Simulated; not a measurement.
# Cd (bcc type): how the settings move a single-point run

How sensitive is a single-point run of Cd (bcc type) to its settings? A reference run comes first, then one run with altered input.

Computed with an electronic-structure code (reference: DFT, PBEsol, all-electron PAW with datasets made for the crystal, scalar-relativistic, unless a step's input says otherwise).

## 1. Starting point

It takes space group Im-3m (No. 229, cubic). Conventional cell: a = 3.190 Å, b = 3.190 Å, c = 3.190 Å, α = 90.00°, β = 90.00°, γ = 90.00°. Around Cd (site symmetry m-3m) lie 8 Cd at 2.76 Å.

Structure file:

```cif
data_structure
_symmetry_space_group_name_H-M 'Im-3m'
_symmetry_Int_Tables_number 229
_cell_length_a 3.1905
_cell_length_b 3.1905
_cell_length_c 3.1905
_cell_angle_alpha 90.000
_cell_angle_beta 90.000
_cell_angle_gamma 90.000
_cell_volume 32.48
loop_
_atom_site_label
_atom_site_type_symbol
_atom_site_symmetry_multiplicity
_atom_site_Wyckoff_symbol
_atom_site_fract_x
_atom_site_fract_y
_atom_site_fract_z
_atom_site_occupancy
Cd1 Cd 2 a 0.00000 0.00000 0.00000 1
```

## 2. Reference

input.yaml

```yaml
crystal:
  lattice:
    - [-1.5952331391, 1.5952331391, 1.5952331391]
    - [1.5952331391, -1.5952331391, 1.5952331391]
    - [1.5952331391, 1.5952331391, -1.5952331391]
  atoms:
    - { symbol: Cd, position: [0.0, 0.0, 0.0] }
kpoints:
  mp_grid: { grid: [15, 15, 15] }
scf:
  occupations: { method: fermi_dirac, width: 0.1 }
hamiltonian:
  xc: pbesol
  pseudopotentials: { kind: all_electron, datasets: crystal }
output:
  forces: true
  stress: true
  eigenvalues: true
```

On the command line:

```console
$ dft run input.yaml --threads 1 --pin off --max-ram 2048MiB --backend cpu --events-out ev --progress --plain --runs-dir out
```

The main lines of its log:

```text
[...]
Basis set: ecut = 280 eV, 177 PW (Γ), exchange–correlation on 32×32×32 points (8 copies of the dense FFT grid, shifted against one another)
[...]
k-points: 120 of 3375
[...]
SCF iter   1: F=—  HF=-152164.729165 eV  |F-HF|=—  |Δ(HF+E_count)|=         —  Δρ=4.58e-2  dr2=3.76e-1  ethr=3.24e-3  ⟨swp⟩=3.4  Hψ=7434  notcnv=0
preconditioner: auto → none  [metal: Δε(μ)=0.029 eV  Ē_g=18.368 eV  σ=0.100 eV  W_gap=0.07  n_scr=0 (ndim 8)  ℏωp=31.9 eV  f_vac=0.000  D(μ)=0.38/eV (n_scr^D=0)]
[...]
SCF iter   2: F=—  HF=-152164.628106 eV  |F-HF|=—  |Δ(HF+E_count)|=   1.01e-1  Δρ=8.20e-3  dr2=9.06e-3  ethr=7.57e-5  ⟨swp⟩=2.0  Hψ=5408  notcnv=0  defer=1
[...]
SCF iter   6: F=—  HF=-152164.618200 eV  |F-HF|=—  |Δ(HF+E_count)|=   1.59e-6  Δρ=4.28e-5  dr2=1.65e-7  ethr=4.07e-8  ⟨swp⟩=3.0  Hψ=2067  notcnv=0
SCF iter   7: F=-152164.618200 eV  HF=-152164.618200 eV  |F-HF|=9.60e-10  |Δ(HF+E_count)|=   8.17e-8  Δρ=2.59e-6  dr2=1.01e-9  ethr=1.37e-9  ⟨swp⟩=3.0  Hψ=2240  notcnv=0
[...]
SCF converged after 7 iterations
Free energy (F): -152164.618200 eV
[...]
E sigma→0 (E₀):  -152164.612156 eV
[...]
Fermi energy:    22.766268 eV
[...]
  P = ⅓ Tr σ = 31.8305 GPa (318.305 kbar)
[...]
```

It took 6.1 s on 1 thread of Arm Neoverse V1, shared host; peak memory 0.37 GiB.

## 3. Variant: spin_polarized true

Edit input.yaml of step 2 so:

```diff
@@ -18 +18,3 @@
   eigenvalues: true
+magnetization:
+  spin_polarized: true
```

On the command line:

```console
$ dft run input.yaml --threads 1 --pin off --max-ram 2048MiB --backend cpu --events-out ev --progress --plain --runs-dir out
```

Standard output:

```text
hamiltonian.pseudopotentials.datasets: crystal makes datasets for this crystal and solves the spheres of its atoms anew in each pass: cutoff 280.0 eV, the density's 1120.0 eV; for an error of 0.50 meV an atom under PBE, 0.5 meV for the cell; an energy difference from a run of another recipe may be off by several times the error for the cell, under r2SCAN by more, where some 0.1 meV an atom stays at smaller errors; Cd in spheres of 1.376 Å, 20 of its electrons in bands
Engine: dft
Pseudopotentials: kind: all_electron
Pseudopotential: Cd, paw, valence charge 20, recommended cutoff 280 eV (normal), Koelling and Harmon's equation, gaussian nucleus
Functional definition: PBEsol
  exchange = pbesol_x
  correlation = pbesol_c
a search for the magnetic state begins, with frozen cores and fixed partial waves. It gives no result and prints no iterations
the search for the magnetic state of this step took 9 SCF iterations with frozen cores. It stayed in its first state, in which the spheres begin
Crystal: 1 atoms, lattice volume = 16.238 Å³
Basis set: ecut = 280 eV, 177 PW (Γ), exchange–correlation on 32×32×32 points (8 copies of the dense FFT grid, shifted against one another)
Bands: 14, of which v1, the nominal top of the filled ones, is band 10 counted from 1 (9 counted from 0)
Symmetry: 48 space group operations
Space group: Im-3m (ITA 229), of the structure as read, at distance tolerance 2.5e-5 Å
k-points: 120 of 3375
Non-local potential: Cd, projectors of the file, l = 0: 3, l = 1: 2, l = 2: 2
PAW form: soft (Blöchl's): semilocal exchange-correlation on the pseudo side does not see the compensation charge
PAW one-centre angular grid: Cd, 590 points (default); XC on its mesh's 1869 points in the sphere
Initial density: read from a saved state, or passed on in memory by an earlier SCF of this step, an earlier step, the calling program or the single point that the run made first
Initial wavefunctions: pseudopotential atomic-orbital guess
Functional: x = pbesol(κ = 0.804, μ = 0.12345679012345678), c = pbesol(β = 0.046)
iter 1 solved again at ethr=4.13e-6 eV; its pass at ethr=1.00e-1 eV (dr2=8.27e-4 eV) is discarded
SCF iter   1: F=—  HF=-152164.620307 eV  |F-HF|=—  |Δ(HF+E_count)|=         —  Δρ=3.45e-3 (↑3.45e-3 ↓3.45e-3)  dr2=8.28e-4  dr2_m=0.00e0  M=0.000 μB ∫|m|=0.000 μB  β_m=0.30  ethr=4.13e-6  ⟨swp⟩=4.2  Hψ=10874  notcnv=0
preconditioner: auto → Kerker (q_TF=auto, 2.825 Å⁻¹)  [metal: Δε(μ)=0.028 eV  Ē_g=19.240 eV  σ=0.100 eV  W_gap=0.07  n_scr=12 (ndim 8)  ℏωp=31.9 eV  f_vac=0.000  D(μ)=0.38/eV (n_scr^D=0)]
spin=Collinear: Kerker preconditioning applied to the charge; magnetization (m = ρ↑ − ρ↓) channel mixes plain (no charge-response kernel on spin).
SCF iter   2: F=—  HF=-152164.617164 eV  |F-HF|=—  |Δ(HF+E_count)|=   3.14e-3  Δρ=2.65e-3 (↑2.65e-3 ↓2.65e-3)  dr2=8.18e-4  dr2_m=0.00e0  M=0.000 μB ∫|m|=0.000 μB  β_m=0.57  ethr=4.13e-6  ⟨swp⟩=3.0  Hψ=3737  notcnv=0
iter 3 solved again at ethr=2.24e-7 eV; its pass at ethr=4.09e-6 eV (dr2=4.49e-5 eV) is discarded
SCF iter   3: F=—  HF=-152164.618003 eV  |F-HF|=—  |Δ(HF+E_count)|=   8.40e-4  Δρ=4.64e-4 (↑4.64e-4 ↓4.64e-4)  dr2=4.47e-5  dr2_m=0.00e0  M=0.000 μB ∫|m|=0.000 μB  β_m=0.57  ethr=2.24e-7  ⟨swp⟩=2.0  Hψ=6925  notcnv=0
SCF iter   4: F=—  HF=-152164.618222 eV  |F-HF|=—  |Δ(HF+E_count)|=   2.19e-4  Δρ=2.17e-4 (↑2.17e-4 ↓2.17e-4)  dr2=2.48e-5  dr2_m=0.00e0  M=0.000 μB ∫|m|=0.000 μB  β_m=0.78  ethr=2.23e-7  ⟨swp⟩=3.0  Hψ=3381  notcnv=0
SCF iter   5: F=—  HF=-152164.618261 eV  |F-HF|=—  |Δ(HF+E_count)|=   3.88e-5  Δρ=9.55e-5 (↑9.55e-5 ↓9.55e-5)  dr2=6.19e-6  dr2_m=0.00e0  M=0.000 μB ∫|m|=0.000 μB  β_m=0.78  ethr=1.24e-7  ⟨swp⟩=3.0  Hψ=3162  notcnv=0
SCF iter   6: F=—  HF=-152164.618257 eV  |F-HF|=—  |Δ(HF+E_count)|=   3.71e-6  Δρ=4.39e-5 (↑4.39e-5 ↓4.39e-5)  dr2=1.40e-6  dr2_m=0.00e0  M=0.000 μB ∫|m|=0.000 μB  β_m=0.89  ethr=3.09e-8  ⟨swp⟩=2.0  Hψ=2896  notcnv=0
SCF iter   7: F=—  HF=-152164.618258 eV  |F-HF|=—  |Δ(HF+E_count)|=   6.95e-7  Δρ=1.11e-5 (↑1.11e-5 ↓1.11e-5)  dr2=3.46e-8  dr2_m=0.00e0  M=0.000 μB ∫|m|=0.000 μB  β_m=0.86  ethr=7.00e-9  ⟨swp⟩=3.0  Hψ=3548  notcnv=0
SCF iter   8: F=-152164.618258 eV  HF=-152164.618258 eV  |F-HF|=1.51e-9  |Δ(HF+E_count)|=   1.30e-7  Δρ=5.29e-6 (↑5.29e-6 ↓5.29e-6)  dr2=8.22e-9  dr2_m=0.00e0  M=0.000 μB ∫|m|=0.000 μB  ethr=1.73e-10  ⟨swp⟩=3.0  Hψ=3122  notcnv=0
SCF 1 converged in 8 iterations: F = -152164.618258 eV  dr2 = 8.22e-9
  Residual-converged pass: ⟨swp⟩=2.9  Hψ=2734  notcnv=0  max |occ|·‖R‖ = 3.7e-6 eV (tolerance 3.7e-6 eV)  dr2=8.25e-9  dr2_m=0.00e0  dr2_onsite=1.98e-8  max |Δocc| = 4.2e-11
SCF converged after 8 iterations
Magnetization: 0.0000 μB (10.0000 up, 10.0000 down)
Absolute magnetization: 0.0000 μB (∫|ρ↑−ρ↓|)
Spin contamination: 0.0000 ħ² per cell (⟨S²⟩ above its minimum at these occupations)
Per-site moments (μB) at R_I (Å): [(0.0, 1.139747749321001)]
Free energy (F): -152164.618258 eV
Harris-Foulkes:  -152164.618258 eV  (|F-HF|=1.51e-9)
Internal energy: -152164.606170 eV  (E = F + TS)
E sigma→0 (E₀):  -152164.612214 eV
Entropy (-TS):   -0.012088 eV (-12.088 meV/atom)
Past the cutoff: the bands carry plane waves up to 1.75 times it, of which those up to 1.5 times it add -0.000295 eV an atom, each by itself; the spheres take 0.000325 eV an atom off the energy for waves past 1.75 times it
By the cutoff:   a pressure is off by up to 0.008 GPa (1.2 times the spheres' own share and the shells' term, over an atom's volume, and 0.004 GPa: a bound that held against runs at twice the plane waves)
Past the cutoffs: a stress includes -0.0029 GPa for waves and charges beyond them, in addition to the slope of what the spheres take
In the spheres:  the bands' charges fall short by 3.2e-6 e at most (sound up to 1e-3)
Fermi energy:    22.766248 eV
--- Per-component energies (eV) ---
  The terms above E_closure are by the made datasets' own strengths, without shells solved beside the bands.
--- Forces (eV/Å), atoms counted from 1 ---
  atom   1  Cd    -0.00000000    -0.00000000    -0.00000000
  max |Σ_I F_I| component: 3.80e-32 eV/Å
--- Stress (GPa, compression-positive) ---
       31.827233       0.000000      -0.000000
       -0.000000      31.827233       0.000000
        0.000000       0.000000      31.827233
  P = ⅓ Tr σ = 31.8272 GPa (318.272 kbar)
--- Band table (eV; the first three rows and the last of 240) ---
  k-point 0 ↑: bands = ["-81.3363", "-42.3539", "-42.3539", "-42.3539", "10.9360", "11.9973", "11.9973", "11.9973", "13.1636", "13.1636", "37.8011", "37.8011"]
  k-point 1 ↑: bands = ["-81.3356", "-42.3596", "-42.3560", "-42.3538", "11.0833", "11.9685", "12.0089", "12.0714", "13.1331", "13.1653", "37.3068", "37.7270"]
  k-point 2 ↑: bands = ["-81.3339", "-42.3758", "-42.3620", "-42.3536", "11.4340", "11.8880", "12.1183", "12.2854", "13.0664", "13.1708", "35.6229", "37.2366"]
  k-point 119 ↓: bands = ["-81.3099", "-42.4556", "-42.4548", "-42.4548", "10.9625", "10.9758", "13.7420", "13.7420", "13.7648", "25.3420", "26.0900", "26.0900"]
```

It took 17 s on 1 thread of Arm Neoverse V1, shared host; peak memory 0.59 GiB.

With the changed spin polarisation the energy stays within 0.5 meV/atom: no moment was seeded, so none could form, and both runs end non-magnetic.

## 4. All runs together

```
                   run     ending  energy change  pressure (GPa)  gap (eV)  force (eV/Å)  cycles   time
             reference  converged              0            31.8      0.00          0.00       7  6.1 s
1: spin_polarized true  converged  -0.1 meV/atom            31.8      0.00          0.00       8   17 s
```

Residual by cycle in the longest SCF loop of each run; runs are numbered as in the table. The quantity is the density residual dr2, in eV.

```
cycle  reference   run 1
    1      0.376  8.3e-4
    2    0.00906  8.2e-4
    3    0.00557  4.5e-5
    4     7.5e-5  2.5e-5
    5     4.9e-6  6.2e-6
    6     1.7e-7  1.4e-6
    7     1.0e-9  3.5e-8
    8          -  8.2e-9
```

With the changed spin polarisation the energy stays within 0.5 meV/atom: no moment was seeded, so none could form, and both runs end non-magnetic. The structure is not at rest: the sound run finds 32 GPa, so these are no properties of the relaxed crystal. 
